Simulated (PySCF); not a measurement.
# Ra⁺: the SCF solver's settings

Aim: find out which solver settings change the answer for Ra⁺.

Method: method and basis as typed in the scripts; program: PySCF 2.14.0.

6 further runs of the same task are left out: 2 for a known fault of the program, 4 that didn't finish.

## 1. The atom

Ra⁺: 1 atom, charge 1, spin multiplicity 2.

## 2. The base run

input.py

```python
from pyscf import gto, scf, mp

mol = gto.M(
    atom='Ra 0 0 0',
    basis='jorge-dzp-dkh',
    charge=1,
    spin=1,
    symmetry=True,
    verbose=4,
)
mf = scf.UHF(mol)
mf = mf.sfx2c1e()
mf.kernel()
mp.MP2(mf, frozen=34).kernel()
mf.dip_moment()
print('orbital energies (hartree):', [e[max(0, n-3):n+3].round(4) for e, n in zip(mf.mo_energy, mol.nelec)])
```

Command:

```
$ python input.py
```

Its log is not repeated here.

In short: E(SCF) = -24961.668700 Eh, 7 cycles, E(MP2) − E(SCF) = -0.04692 Eh, ⟨S²⟩ = 0.750.

## 3. Initial guess 1e

Edit 1 changes initial guess: minao → 1e.

input.py: that of step 2 with these lines changed.

```diff
@@ -12,2 +12,3 @@
 mf = mf.sfx2c1e()
+mf.init_guess = '1e'
 mf.kernel()
```

Command:

```
$ python input.py
```

What it wrote, shortened:

```text
[lines on the frontier levels of each cycle are left out]
PySCF version 2.14.0

[INPUT] verbose = 4
[INPUT] num. atoms = 1
[INPUT] num. electrons = 87
[INPUT] charge = 1
[INPUT] spin (= nelec alpha-beta = 2S) = 1
[INPUT] symmetry True subgroup None
[INPUT] Mole.unit = angstrom
[INPUT] Symbol           X                Y                Z      unit          X                Y                Z       unit  Magmom
[INPUT]  1 Ra     0.000000000000   0.000000000000   0.000000000000 AA    0.000000000000   0.000000000000   0.000000000000 Bohr   0.0

nuclear repulsion = 0
point group symmetry = SO3
symmetry origin: [0. 0. 0.]
symmetry axis x: [1. 0. 0.]
symmetry axis y: [0. 1. 0.]
symmetry axis z: [0. 0. 1.]
num. orbitals of irrep s+0 = 9
num. orbitals of irrep p-1 = 6
num. orbitals of irrep p+0 = 6
num. orbitals of irrep p+1 = 6
num. orbitals of irrep d-2 = 4
num. orbitals of irrep d-1 = 4
num. orbitals of irrep d+0 = 4
num. orbitals of irrep d+1 = 4
num. orbitals of irrep d+2 = 4
num. orbitals of irrep f-3 = 1
num. orbitals of irrep f-2 = 1
num. orbitals of irrep f-1 = 1
num. orbitals of irrep f+0 = 1
num. orbitals of irrep f+1 = 1
num. orbitals of irrep f+2 = 1
num. orbitals of irrep f+3 = 1
number of shells = 20
number of NR pGTOs = 143
number of NR cGTOs = 54
basis = jorge-dzp-dkh
ecp = {}

******** <class 'pyscf.x2c.sfx2c1e.sfX2C1eSymAdaptedUHF'> ********
method = sfX2C1eSymAdaptedUHF
initial guess = 1e
damping factor = 0
level_shift factor = 0
DIIS = <class 'pyscf.scf.diis.CDIIS'>
diis_start_cycle = 1
diis_space = 8
diis_damp = 0
SCF conv_tol = 1e-09
SCF conv_tol_grad = None
SCF max_cycles = 50
direct_scf = True
direct_scf_tol = 1e-13
number electrons alpha = 44  beta = 43

******** <class 'pyscf.x2c.sfx2c1e.SpinFreeX2CHelper'> ********
approx = 1e
xuncontract = 1
Freeze 0 electrons in irreps []
    87 free electrons in irreps s+0 p-1 p+0 p+1 d-2 d-1 d+0 d+1 d+2 f-3 f-2 f-1 f+0 f+1 f+2 f+3
Set gradient conv threshold to 3.16228e-05
Initial guess from hcore.

init E= -24955.6871736925
cycle= 1 E= -24961.6490566691  delta_E= -5.96  |g|= 0.338  |ddm|= 36.5
cycle= 2 E= -24961.6678792202  delta_E= -0.0188  |g|= 0.0308  |ddm|= 1.15
cycle= 3 E= -24961.6686215287  delta_E= -0.000742  |g|= 0.00885  |ddm|= 0.328
cycle= 4 E= -24961.6686967787  delta_E= -7.52e-05  |g|= 0.0018  |ddm|= 0.08
cycle= 5 E= -24961.6687001818  delta_E= -3.4e-06  |g|= 0.000216  |ddm|= 0.0138
cycle= 6 E= -24961.6687002288  delta_E= -4.69e-08  |g|= 7.67e-06  |ddm|= 0.00118
cycle= 7 E= -24961.6687002288  delta_E= -4e-11  |g|= 1.02e-06  |ddm|= 0.000104
Extra cycle  E= -24961.6687002288  delta_E= 3.64e-12  |g|= 2.94e-07  |ddm|= 2.14e-05
converged SCF energy = -24961.6687002288  <S^2> = 0.75018748  2S+1 = 2.0001875

******** <class 'pyscf.mp.ump2.UMP2'> ********
nocc = (np.int64(10), np.int64(9)), nmo = (20, 20)
frozen orbitals 34
E(UMP2) = -24961.7156179078  E_corr = -0.0469176790374098
E(SCS-UMP2) = -24961.7116226396  E_corr = -0.0429224108287432
E_corr(same-spin) = -0.0154370815570945
E_corr(oppo-spin) = -0.0314805974803153
Dipole moment(X, Y, Z, Debye): -0.00000,  0.00000,  0.00000
orbital energies (hartree): [array([-1.035 , -1.035 , -0.3287, -0.0371, -0.0371, -0.0371]), array([-1.0313, -1.0313, -1.0313, -0.1555, -0.0236, -0.0236])]
```

Run time: 1.4 s. Hardware: 1 thread, shared host.

Result: E(SCF) = -24961.668700 Eh (no change), 7 cycles, E(MP2) − E(SCF) = -0.04692 Eh, ⟨S²⟩ = 0.750.

## 4. Smearing width 0.001 hartree

Edit 2 changes smearing width: none → 0.001 hartree; step after the SCF: mp2 → none.

input.py: that of step 2 with these lines changed.

```diff
@@ -1,2 +1,2 @@
-from pyscf import gto, scf, mp
+from pyscf import gto, scf
 
@@ -12,4 +12,4 @@
 mf = mf.sfx2c1e()
+mf = scf.addons.smearing_(mf, sigma=0.001, method='fermi')
 mf.kernel()
-mp.MP2(mf, frozen=34).kernel()
 mf.dip_moment()
```

Command:

```
$ python input.py
```

What it wrote:

```text
[... 40 set-up lines left out, the same as in an earlier log ...]
******** <class 'pyscf.scf.smearing.SmearingsfX2C1eSymAdaptedUHF'> ********
method = SmearingsfX2C1eSymAdaptedUHF
initial guess = minao
[... 19 set-up lines left out, the same as in an earlier log ...]
init E= -24955.6869266247
    sigma = 0.001  Optimized mu = -0.200326347727  entropy = 1.38629436112
    Total E(T) = -24961.6222280761  Free energy = -24961.6236143705  E0 = -24961.6229212233
cycle= 1 E= -24961.6222280761  delta_E= -5.94  |g|= 0.274  |ddm|= 2.09
    sigma = 0.001  Optimized mu = -0.240309907191  entropy = 1.38629436112
    Total E(T) = -24961.6253508544  Free energy = -24961.6267371487  E0 = -24961.6260440016
cycle= 2 E= -24961.6253508544  delta_E= -0.00312  |g|= 0.0186  |ddm|= 0.708
    sigma = 0.001  Optimized mu = -0.24254116111  entropy = 1.38629436112
    Total E(T) = -24961.6253973175  Free energy = -24961.6267836118  E0 = -24961.6260904647
cycle= 3 E= -24961.6253973175  delta_E= -4.65e-05  |g|= 0.00163  |ddm|= 0.0296
    sigma = 0.001  Optimized mu = -0.242341274283  entropy = 1.38629436112
    Total E(T) = -24961.6253978522  Free energy = -24961.6267841465  E0 = -24961.6260909994
cycle= 4 E= -24961.6253978522  delta_E= -5.35e-07  |g|= 0.000127  |ddm|= 0.0118
    sigma = 0.001  Optimized mu = -0.242343318681  entropy = 1.38629436112
    Total E(T) = -24961.6253978631  Free energy = -24961.6267841575  E0 = -24961.6260910103
cycle= 5 E= -24961.6253978631  delta_E= -1.09e-08  |g|= 2.99e-06  |ddm|= 0.00188
    sigma = 0.001  Optimized mu = -0.242343620633  entropy = 1.38629436112
    Total E(T) = -24961.6253978631  Free energy = -24961.6267841575  E0 = -24961.6260910103
cycle= 6 E= -24961.6253978631  delta_E= -7.28e-12  |g|= 1.32e-07  |ddm|= 2.96e-05
    sigma = 0.001  Optimized mu = -0.242343605141  entropy = 1.38629436112
    Total E(T) = -24961.6253978631  Free energy = -24961.6267841575  E0 = -24961.6260910103
Extra cycle  E= -24961.6253978631  delta_E= -7.28e-12  |g|= 1.74e-08  |ddm|= 3.61e-07
converged SCF energy = -24961.6253978631  <S^2> = 1.4210855e-14  2S+1 = 1
Dipole moment(X, Y, Z, Debye): -0.00000,  0.00000,  0.00000
orbital energies (hartree): [array([-1.0367, -1.0367, -0.2423, -0.0328, -0.0328, -0.0328]), array([-1.0367, -1.0367, -1.0367, -0.2423, -0.0328, -0.0328])]
```

Run time: 1.2 s. Hardware: 1 thread, shared host.

This run: E(SCF) = -24961.625398 Eh, 6 cycles, ⟨S²⟩ = 0.000.

Smearing with one chemical potential does not keep the typed spin. The energy is that at the smeared occupations, without the entropy term. Smearing with one chemical potential need not keep the typed spin, and ⟨S²⟩ has no meaning at fractional occupations. Both spins end with the same levels: the smearing has lost the typed open shell.

## 5. Damping 0.8

Edit 3 changes damping: none → 0.8.

input.py: that of step 2 with these lines changed.

```diff
@@ -12,2 +12,4 @@
 mf = mf.sfx2c1e()
+mf.damp = 0.8
+mf.diis_start_cycle = 8
 mf.kernel()
```

Command:

```
$ python input.py
```

What it wrote, shortened:

```text
[lines on the frontier levels of each cycle are left out]
[... 43 set-up lines left out, the same as in an earlier log ...]
damping factor = 0.8
[... 2 set-up lines left out, the same as in an earlier log ...]
diis_start_cycle = 8
[... 15 set-up lines left out, the same as in an earlier log ...]
init E= -24955.6869266247

cycle= 1 E= -24961.6657849912  delta_E= -5.98  |g|= 0.173  |ddm|= 2.72
cycle= 2 E= -24961.6668837616  delta_E= -0.0011  |g|= 0.138  |ddm|= 0.102
cycle= 3 E= -24961.6675674696  delta_E= -0.000684  |g|= 0.11  |ddm|= 0.08
cycle= 4 E= -24961.6679925929  delta_E= -0.000425  |g|= 0.0874  |ddm|= 0.0629
cycle= 5 E= -24961.6682570027  delta_E= -0.000264  |g|= 0.0697  |ddm|= 0.0495
cycle= 6 E= -24961.6684216501  delta_E= -0.000165  |g|= 0.0555  |ddm|= 0.039
cycle= 7 E= -24961.6685243837  delta_E= -0.000103  |g|= 0.0442  |ddm|= 0.0308
cycle= 8 E= -24961.6686960402  delta_E= -0.000172  |g|= 0.00254  |ddm|= 0.121
cycle= 9 E= -24961.6686999303  delta_E= -3.89e-06  |g|= 0.000525  |ddm|= 0.0194
cycle= 10 E= -24961.6687001912  delta_E= -2.61e-07  |g|= 0.000171  |ddm|= 0.00352
cycle= 11 E= -24961.6687002285  delta_E= -3.73e-08  |g|= 1.95e-05  |ddm|= 0.00216
cycle= 12 E= -24961.6687002288  delta_E= -3.46e-10  |g|= 1.14e-06  |ddm|= 0.000226
Extra cycle  E= -24961.6687002288  delta_E= 7.28e-12  |g|= 3.46e-07  |ddm|= 2.34e-05
converged SCF energy = -24961.6687002288  <S^2> = 0.75018748  2S+1 = 2.0001875

******** <class 'pyscf.mp.ump2.UMP2'> ********
nocc = (np.int64(10), np.int64(9)), nmo = (20, 20)
frozen orbitals 34
E(UMP2) = -24961.7156179444  E_corr = -0.0469177156373661
E(SCS-UMP2) = -24961.711622672  E_corr = -0.0429224431598618
E_corr(same-spin) = -0.0154370949288201
E_corr(oppo-spin) = -0.0314806207085459
Dipole moment(X, Y, Z, Debye): -0.00000,  0.00000,  0.00000
orbital energies (hartree): [array([-1.035 , -1.035 , -0.3287, -0.0371, -0.0371, -0.0371]), array([-1.0313, -1.0313, -1.0313, -0.1555, -0.0236, -0.0236])]
```

Run time: 1.4 s. Hardware: 1 thread, shared host.

This run: E(SCF) = -24961.668700 Eh (no change), 12 cycles, E(MP2) − E(SCF) = -0.04692 Eh, ⟨S²⟩ = 0.750.

The script also starts DIIS later, which adds to the count of cycles.

## 6. Smearing width 0.2 hartree

Edit 4 changes smearing width: none → 0.2 hartree; step after the SCF: mp2 → none.

input.py: that of step 2 with these lines changed.

```diff
@@ -1,2 +1,2 @@
-from pyscf import gto, scf, mp
+from pyscf import gto, scf
 
@@ -12,4 +12,4 @@
 mf = mf.sfx2c1e()
+mf = scf.addons.smearing_(mf, sigma=0.2, method='fermi')
 mf.kernel()
-mp.MP2(mf, frozen=34).kernel()
 mf.dip_moment()
```

Command:

```
$ python input.py
```

What it wrote:

```text
[... 62 set-up lines left out, the same as in an earlier log ...]
init E= -24955.6869266247
    sigma = 0.2  Optimized mu = -0.395743717292  entropy = 5.93413725567
    Total E(T) = -24961.0885186461  Free energy = -24962.2753460973  E0 = -24961.6819323717
cycle= 1 E= -24961.0885186461  delta_E= -5.4  |g|= 0.264  |ddm|= 2.66
    sigma = 0.2  Optimized mu = -0.480610401579  entropy = 6.25564979971
    Total E(T) = -24961.0393186504  Free energy = -24962.2904486103  E0 = -24961.6648836303
cycle= 2 E= -24961.0393186504  delta_E= 0.0492  |g|= 0.0154  |ddm|= 0.641
    sigma = 0.2  Optimized mu = -0.476979179224  entropy = 6.25301773271
    Total E(T) = -24961.0400290116  Free energy = -24962.2906325582  E0 = -24961.6653307849
cycle= 3 E= -24961.0400290116  delta_E= -0.00071  |g|= 0.00212  |ddm|= 0.0722
    sigma = 0.2  Optimized mu = -0.475690809466  entropy = 6.25562515975
    Total E(T) = -24961.0395111325  Free energy = -24962.2906361645  E0 = -24961.6650736485
cycle= 4 E= -24961.0395111325  delta_E= 0.000518  |g|= 0.000378  |ddm|= 0.0209
    sigma = 0.2  Optimized mu = -0.475895589746  entropy = 6.25455445059
    Total E(T) = -24961.0397253303  Free energy = -24962.2906362205  E0 = -24961.6651807754
cycle= 5 E= -24961.0397253303  delta_E= -0.000214  |g|= 2.16e-05  |ddm|= 0.000701
    sigma = 0.2  Optimized mu = -0.475903666333  entropy = 6.25450219829
    Total E(T) = -24961.0397357815  Free energy = -24962.2906362212  E0 = -24961.6651860014
cycle= 6 E= -24961.0397357815  delta_E= -1.05e-05  |g|= 1.08e-06  |ddm|= 9.13e-05
    sigma = 0.2  Optimized mu = -0.475903485353  entropy = 6.25450073628
    Total E(T) = -24961.0397360739  Free energy = -24962.2906362212  E0 = -24961.6651861476
cycle= 7 E= -24961.0397360739  delta_E= -2.92e-07  |g|= 7.09e-08  |ddm|= 8.88e-06
    sigma = 0.2  Optimized mu = -0.475903461743  entropy = 6.25450081587
    Total E(T) = -24961.039736058  Free energy = -24962.2906362212  E0 = -24961.6651861396
cycle= 8 E= -24961.039736058  delta_E= 1.59e-08  |g|= 2.12e-09  |ddm|= 6.35e-07
    sigma = 0.2  Optimized mu = -0.475903462075  entropy = 6.2545008158
    Total E(T) = -24961.0397360581  Free energy = -24962.2906362212  E0 = -24961.6651861396
cycle= 9 E= -24961.0397360581  delta_E= -3.27e-11  |g|= 1.5e-09  |ddm|= 4.08e-09
    sigma = 0.2  Optimized mu = -0.475903462345  entropy = 6.25450081589
    Total E(T) = -24961.039736058  Free energy = -24962.2906362212  E0 = -24961.6651861396
Extra cycle  E= -24961.039736058  delta_E= 4e-11  |g|= 1.14e-09  |ddm|= 5.51e-09
converged SCF energy = -24961.039736058  <S^2> = 2.1316282e-14  2S+1 = 1
Dipole moment(X, Y, Z, Debye): -0.00000,  0.00000,  0.00000
orbital energies (hartree): [array([-0.9883, -0.9883, -0.1787, -0.0272, -0.0272, -0.0272]), array([-0.9883, -0.9883, -0.9883, -0.1787, -0.0272, -0.0272])]
```

Run time: 1.3 s. Hardware: 1 thread, shared host.

The smearing width (0.2 hartree) was meant as a poor choice, so the numbers below may not describe Ra⁺ as the base run means it. Result: E(SCF) = -24961.039736 Eh, 9 cycles, ⟨S²⟩ = 0.000.

Smearing with one chemical potential does not keep the typed spin. The energy is that at the smeared occupations, without the entropy term. Smearing with one chemical potential need not keep the typed spin, and ⟨S²⟩ has no meaning at fractional occupations. Both spins end with the same levels: the smearing has lost the typed open shell.

## 7. Comparison

```csv
run,E(SCF) (hartree),from base (eV),cycles,"gap, α spin (eV)",after the SCF
base,-24961.668700,0,7,7.93,"MP2 correlation -1.277 eV, core frozen"
initial guess 1e,-24961.668700,0.0000,7,7.93,"MP2 correlation -1.277 eV, core frozen"
smearing width 0.001 hartree,-24961.625398,not comparable,6,n/a,n/a
damping 0.8,-24961.668700,0.0000,12,7.93,"MP2 correlation -1.277 eV, core frozen"
smearing width 0.2 hartree (poor choice),-24961.039736,not comparable,9,n/a,n/a
```

Wall time on 1 thread, shared host, start-up included: base 1.4 s; initial guess 1e 1.4 s; smearing width 0.001 hartree 1.2 s; damping 0.8 1.4 s; smearing width 0.2 hartree (poor choice) 1.3 s.

Distance from each run's final energy (log10 hartree) by cycle:

```csv
run,cycle 1,cycle 2,cycle 3,cycle 5,cycle 8,cycle 12
base,-2.5,-4.4,-5.7,-8.5,done,done
initial guess 1e,-1.7,-3.1,-4.1,-7.3,done,done
smearing width 0.001 hartree,-2.5,-4.3,-6.3,< -11,done,done
damping 0.8,-2.5,-2.7,-2.9,-3.4,-5.4,< -11
smearing width 0.2 hartree (poor choice),-1.3,-3.4,-3.5,-5.0,< -11,done
```

In words: The SCF energy stays the same, to the digits that matter, with initial guess 1e or damping 0.8. The base needs 7 cycles and the run with damping 0.8 needs 12. Rows marked «poor choice» come from settings spoiled on purpose.
